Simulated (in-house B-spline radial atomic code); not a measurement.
# Ir³¹⁺: excited configurations

Wanted: excitation energies of Ir³¹⁺ as differences of total energies (ΔSCF).

Program: in-house B-spline radial atomic code version 1. Level of theory: Dirac-Hartree-Fock, average of configuration, Fermi nucleus, basis-set limit. These are calculated values, not measurements, unless marked.

### Step 1. What is computed

- element: iridium (Z = 77)
- charge: +31
- electrons: 46
- configuration: [Kr] 4d10
- Hamiltonian: Dirac-Coulomb
- nucleus: Fermi, rms radius 5.403 fm

The outer shells:

[Kr] 4d10
```
[Kr] core
4d [↑↓][↑↓][↑↓][↑↓][↑↓]
```

Input settings:

```ini
Z = 77
electrons = 46.0
configuration = [Kr] 4d10
hamiltonian = dirac
method = hf
spin_polarised = False
nucleus = fermi
rms_radius = 5.4032
mass_number = 193
atomic_mass = 192.962923753
speed_of_light = 137.035999084
```

The reference is known from an earlier run: -17367.109766 hartree in all. Up to eight levels, counted from the top:

```
orbital  occupation  energy (eV)  <r> (bohr)
  3p3/2           4     -3751.60      0.1938
  3d3/2           4     -3315.03      0.1692
  3d5/2           6     -3237.18      0.1737
  4s1/2           2     -1767.26      0.3986
  4p1/2           2     -1650.69      0.3978
  4p3/2           4     -1547.07      0.4218
  4d3/2           4     -1354.27      0.4168
  4d5/2           6     -1333.20      0.4242
```

### Step 2. Run with [Kr] 4d9 7p1

The settings differ from step 1 so:

```diff
@@ -2,3 +2,3 @@
 electrons = 46.0
-configuration = [Kr] 4d10
+configuration = [Kr] 4d9 7p1
 hamiltonian = dirac
```

Results of the run (chosen fields of its result record, rounded):

```text
{
  "status": "converged",
  "iterations": 8,
  "energy [hartree]": {"total": -17331.6487372, "kinetic": 19808.0874037, "nuclear": -41426.119043, "coulomb": 4579.84050659, "exact_exchange": -293.457604466},
  "breit [hartree]": {"gaunt": 22.01274, "retardation": -2.324816, "frequency_dependence": -0.4114718},
  "qed [hartree]": {"self_energy": 16.34721, "uehling": -3.210643, "wichmann_kroll": 0.1352189},
  "recoil [hartree]": 0.03078299,
  "total_with_corrections [hartree]": -17299.0697177,
  "orbitals [hartree, bohr; first row names the columns]": [
    ["name", "occ", "eps", "<r>"],
    ["1s1/2", 2.0, -2859.083, 0.017439],
    ["2s1/2", 2.0, -541.78805, 0.072946],
    ["2p1/2", 2.0, -519.75679, 0.060272],
    ["2p3/2", 4.0, -459.89432, 0.068545],
    ["3s1/2", 2.0, -162.72919, 0.18861],
    ["3p1/2", 2.0, -152.96431, 0.17901],
    ["3p3/2", 4.0, -139.51307, 0.19365],
    ["3d3/2", 4.0, -123.49721, 0.16926],
    ["3d5/2", 6.0, -120.62952, 0.17375],
    ["4s1/2", 2.0, -66.200166, 0.39699],
    ["4p1/2", 2.0, -61.893463, 0.39593],
    ["4p3/2", 4.0, -58.042463, 0.41959],
    ["4d3/2", 3.6, -51.036577, 0.41366],
    ["4d5/2", 5.4, -50.251322, 0.42084],
    ["7p1/2", 0.33333, -14.046094, 1.688],
    ["7p3/2", 0.66667, -13.649632, 1.7377]
  ],
  "sum_r [bohr^k]": {"-1": 538.0397, "1": 12.55192, "2": 7.328143},
  "energy_minus_base [hartree]": 35.4610291,
  "energy_minus_base_with_corrections [hartree]": 35.4430553
}
```

Wall time 0.48 s (1 thread, shared host).

energy_minus_base is the energy less that of the reference run.

### Step 3. Configuration [Ar] 3d10 4s2 4p5 4d10 7f1

The settings differ from step 2 so:

```diff
@@ -2,3 +2,3 @@
 electrons = 46.0
-configuration = [Kr] 4d9 7p1
+configuration = [Ar] 3d10 4s2 4p5 4d10 7f1
 hamiltonian = dirac
```

Result record:

```text
{
  "status": "converged",
  "iterations": 8,
  "energy [hartree]": {"total": -17320.6910994, "kinetic": 19791.8862262, "nuclear": -41396.8985366, "coulomb": 4576.85732745, "exact_exchange": -292.536116476},
  "breit [hartree]": {"gaunt": 21.95536, "retardation": -2.316374, "frequency_dependence": -0.4082844},
  "qed [hartree]": {"self_energy": 16.33952, "uehling": -3.210204, "wichmann_kroll": 0.1351944},
  "recoil [hartree]": 0.03076369,
  "total_with_corrections [hartree]": -17288.1651234,
  "orbitals [hartree, bohr; first row names the columns]": [
    ["name", "occ", "eps", "<r>"],
    ["1s1/2", 2.0, -2859.3774, 0.017439],
    ["2s1/2", 2.0, -541.86555, 0.07294],
    ["2p1/2", 2.0, -519.8554, 0.06027],
    ["2p3/2", 4.0, -459.97478, 0.068544],
    ["3s1/2", 2.0, -162.76104, 0.18863],
    ["3p1/2", 2.0, -152.98247, 0.17921],
    ["3p3/2", 4.0, -139.53434, 0.19392],
    ["3d3/2", 4.0, -123.55026, 0.16903],
    ["3d5/2", 6.0, -120.68286, 0.1735],
    ["4s1/2", 2.0, -66.111835, 0.39705],
    ["4p1/2", 1.6667, -61.978869, 0.39574],
    ["4p3/2", 3.3333, -58.135177, 0.41931],
    ["4d3/2", 4.0, -51.010925, 0.41401],
    ["4d5/2", 6.0, -50.226569, 0.42116],
    ["7f5/2", 0.42857, -11.656089, 1.8734],
    ["7f7/2", 0.57143, -11.632625, 1.8777]
  ],
  "sum_r [bohr^k]": {"-1": 537.6602, "1": 12.71412, "2": 8.011148},
  "energy_minus_base [hartree]": 46.4186669,
  "energy_minus_base_with_corrections [hartree]": 46.3476496
}
```

It took 0.72 s on 1 thread, shared host.

### Step 4. [Kr] 4d9 8d1

The settings differ from step 3 so:

```diff
@@ -2,3 +2,3 @@
 electrons = 46.0
-configuration = [Ar] 3d10 4s2 4p5 4d10 7f1
+configuration = [Kr] 4d9 8d1
 hamiltonian = dirac
```

Result record:

```text
{
  "status": "converged",
  "iterations": 8,
  "energy [hartree]": {"total": -17327.3361078, "kinetic": 19803.2706705, "nuclear": -41408.3152172, "coulomb": 4571.11462776, "exact_exchange": -293.406188901},
  "breit [hartree]": {"gaunt": 22.00626, "retardation": -2.323798, "frequency_dependence": -0.4111738},
  "qed [hartree]": {"self_energy": 16.34656, "uehling": -3.210615, "wichmann_kroll": 0.1352172},
  "recoil [hartree]": 0.03077517,
  "total_with_corrections [hartree]": -17294.762884,
  "orbitals [hartree, bohr; first row names the columns]": [
    ["name", "occ", "eps", "<r>"],
    ["1s1/2", 2.0, -2859.3067, 0.017439],
    ["2s1/2", 2.0, -541.99136, 0.072945],
    ["2p1/2", 2.0, -519.96235, 0.060271],
    ["2p3/2", 4.0, -460.09795, 0.068544],
    ["3s1/2", 2.0, -162.92297, 0.18861],
    ["3p1/2", 2.0, -153.15767, 0.17901],
    ["3p3/2", 4.0, -139.70583, 0.19365],
    ["3d3/2", 4.0, -123.69275, 0.16926],
    ["3d5/2", 6.0, -120.82483, 0.17374],
    ["4s1/2", 2.0, -66.382301, 0.39695],
    ["4p1/2", 2.0, -62.074991, 0.3959],
    ["4p3/2", 4.0, -58.222753, 0.41955],
    ["4d3/2", 3.6, -51.219813, 0.41357],
    ["4d5/2", 5.4, -50.434173, 0.42074],
    ["8d3/2", 0.4, -9.5023064, 2.4414],
    ["8d5/2", 0.6, -9.4467354, 2.4563]
  ],
  "sum_r [bohr^k]": {"-1": 537.8085, "1": 13.27986, "2": 10.74151},
  "energy_minus_base [hartree]": 39.7736585,
  "energy_minus_base_with_corrections [hartree]": 39.7498889
}
```

It took 0.55 s on 1 thread, shared host.

### Step 5. Configuration [Ar] 3d10 4s2 4p5 4d10 7d1

The settings differ from step 4 so:

```diff
@@ -2,3 +2,3 @@
 electrons = 46.0
-configuration = [Kr] 4d9 8d1
+configuration = [Ar] 3d10 4s2 4p5 4d10 7d1
 hamiltonian = dirac
```

Result record:

```text
{
  "status": "converged",
  "iterations": 8,
  "energy [hartree]": {"total": -17321.7574075, "kinetic": 19793.0596495, "nuclear": -41399.7872289, "coulomb": 4577.52098796, "exact_exchange": -292.550816021},
  "breit [hartree]": {"gaunt": 21.9587, "retardation": -2.316885, "frequency_dependence": -0.408291},
  "qed [hartree]": {"self_energy": 16.33954, "uehling": -3.210189, "wichmann_kroll": 0.1351938},
  "recoil [hartree]": 0.03076739,
  "total_with_corrections [hartree]": -17289.228564,
  "orbitals [hartree, bohr; first row names the columns]": [
    ["name", "occ", "eps", "<r>"],
    ["1s1/2", 2.0, -2859.3394, 0.017439],
    ["2s1/2", 2.0, -541.83848, 0.072942],
    ["2p1/2", 2.0, -519.82543, 0.060271],
    ["2p3/2", 4.0, -459.94693, 0.068546],
    ["3s1/2", 2.0, -162.75256, 0.18863],
    ["3p1/2", 2.0, -152.9728, 0.17922],
    ["3p3/2", 4.0, -139.52541, 0.19392],
    ["3d3/2", 4.0, -123.5394, 0.16903],
    ["3d5/2", 6.0, -120.67246, 0.1735],
    ["4s1/2", 2.0, -66.101854, 0.39704],
    ["4p1/2", 1.6667, -61.968926, 0.39572],
    ["4p3/2", 3.3333, -58.124539, 0.41929],
    ["4d3/2", 4.0, -51.001238, 0.41396],
    ["4d5/2", 6.0, -50.216771, 0.42111],
    ["7d3/2", 0.4, -12.76085, 1.7982],
    ["7d5/2", 0.6, -12.674236, 1.8111]
  ],
  "sum_r [bohr^k]": {"-1": 537.6978, "1": 12.6437, "2": 7.687436},
  "energy_minus_base [hartree]": 45.3523588,
  "energy_minus_base_with_corrections [hartree]": 45.284209
}
```

Wall time 0.48 s (1 thread, shared host).

### Step 6. [Kr] 4d9 8g1

The settings differ from step 5 so:

```diff
@@ -2,3 +2,3 @@
 electrons = 46.0
-configuration = [Ar] 3d10 4s2 4p5 4d10 7d1
+configuration = [Kr] 4d9 8g1
 hamiltonian = dirac
```

Result record:

```text
{
  "status": "converged",
  "iterations": 8,
  "energy [hartree]": {"total": -17326.1317679, "kinetic": 19802.0072766, "nuclear": -41404.9270579, "coulomb": 4570.17478284, "exact_exchange": -293.386769474},
  "breit [hartree]": {"gaunt": 22.00313, "retardation": -2.323197, "frequency_dependence": -0.4111791},
  "qed [hartree]": {"self_energy": 16.34663, "uehling": -3.210636, "wichmann_kroll": 0.1352181},
  "recoil [hartree]": 0.03078194,
  "total_with_corrections [hartree]": -17293.5610148,
  "orbitals [hartree, bohr; first row names the columns]": [
    ["name", "occ", "eps", "<r>"],
    ["1s1/2", 2.0, -2859.3516, 0.017439],
    ["2s1/2", 2.0, -542.03073, 0.072944],
    ["2p1/2", 2.0, -520.00334, 0.060271],
    ["2p3/2", 4.0, -460.13772, 0.068543],
    ["3s1/2", 2.0, -162.94307, 0.18859],
    ["3p1/2", 2.0, -153.17922, 0.17899],
    ["3p3/2", 4.0, -139.72533, 0.19364],
    ["3d3/2", 4.0, -123.71569, 0.16924],
    ["3d5/2", 6.0, -120.84711, 0.17373],
    ["4s1/2", 2.0, -66.389379, 0.39694],
    ["4p1/2", 2.0, -62.082335, 0.39589],
    ["4p3/2", 4.0, -58.230031, 0.41954],
    ["4d3/2", 3.6, -51.22722, 0.41357],
    ["4d5/2", 5.4, -50.441518, 0.42074],
    ["8g7/2", 0.44444, -8.2673625, 2.58],
    ["8g9/2", 0.55556, -8.2623754, 2.582]
  ],
  "sum_r [bohr^k]": {"-1": 537.7645, "1": 13.41034, "2": 11.57676},
  "energy_minus_base [hartree]": 40.9779984,
  "energy_minus_base_with_corrections [hartree]": 40.9517582
}
```

Wall time 0.71 s (1 thread, shared host).

Radial density 4πr²n(r) and radial functions P(r) = rR(r):

| r (bohr) | 4πr²n | 4d5/2 | 8g9/2 |
| --- | --- | --- | --- |
| 0.00192 | 24.09 | 0.0001 | 0.0000 |
| 0.00300 | 42.70 | 0.0004 | 0.0000 |
| 0.00468 | 68.84 | 0.0014 | 0.0000 |
| 0.00731 | 96.52 | 0.0047 | 0.0000 |
| 0.0114 | 110.6 | 0.0158 | 0.0000 |
| 0.0178 | 102.7 | 0.0501 | 0.0000 |
| 0.0278 | 101.6 | 0.1457 | 0.0000 |
| 0.0433 | 134.4 | 0.3683 | 0.0003 |
| 0.0676 | 133.3 | 0.7559 | 0.0020 |
| 0.106 | 114.5 | 1.0798 | 0.0116 |
| 0.165 | 124.2 | 0.6483 | 0.0547 |
| 0.257 | 55.69 | -0.8165 | 0.1942 |
| 0.401 | 58.58 | -1.7618 | 0.4289 |
| 0.626 | 13.94 | -0.9549 | 0.2735 |
| 0.977 | 0.4352 | -0.1284 | -0.4912 |
| 1.52 | 0.1630 | -0.0024 | 0.4024 |
| 2.38 | 0.1292 | 0.0000 | -0.3579 |
| 3.71 | 0.2070 | 0.0000 | -0.4556 |
| 5.79 | 4.024e-05 | 0.0000 | -0.0064 |
| 9.04 | 1.678e-11 | 0.0000 | 0.0000 |

On the record's full grid the radial density has clear maxima near r = 0.011, 0.054, 0.13, 0.40, 1.9, 3.0 bohr.

### Step 7. The excitation energies

| net move | configuration | energy above the reference (eV) | with Breit, QED, recoil (eV) | largest <r> (bohr) |
| --- | --- | --- | --- | --- |
| 4d → 7p | [Kr] 4d9 7p1 | 964.94 | 964.45 | 1.74 |
| 4d → 8d | [Kr] 4d9 8d1 | 1082.30 | 1081.65 | 2.46 |
| 4d → 8g | [Kr] 4d9 8g1 | 1115.07 | 1114.35 | 2.58 |
| 4p → 7d | [Ar] 3d10 4s2 4p5 4d10 7d1 | 1234.10 | 1232.25 | 1.81 |
| 4p → 7f | [Ar] 3d10 4s2 4p5 4d10 7f1 | 1263.12 | 1261.18 | 1.88 |

Quantum defects of the promoted electron, δ = n − ζ/√(−2ε) with ζ = 32 and ε its orbital energy in hartree:

| promotion | δ |
| --- | --- |
| 4d → 7p | 0.905 |
| 4d → 8d | 0.647 |
| 4d → 8g | 0.129 |
| 4p → 7d | 0.653 |
| 4p → 7f | 0.369 |

What this shows: The lowest of them is 4d → 7p at 964.94 eV and the highest 4p → 7f at 1263.12 eV. Two partly filled shells share a symmetry and can mix in the average, which may lower the energy, for: 4d → 8d. These are averages over configurations, without correlation, not spectroscopic levels.
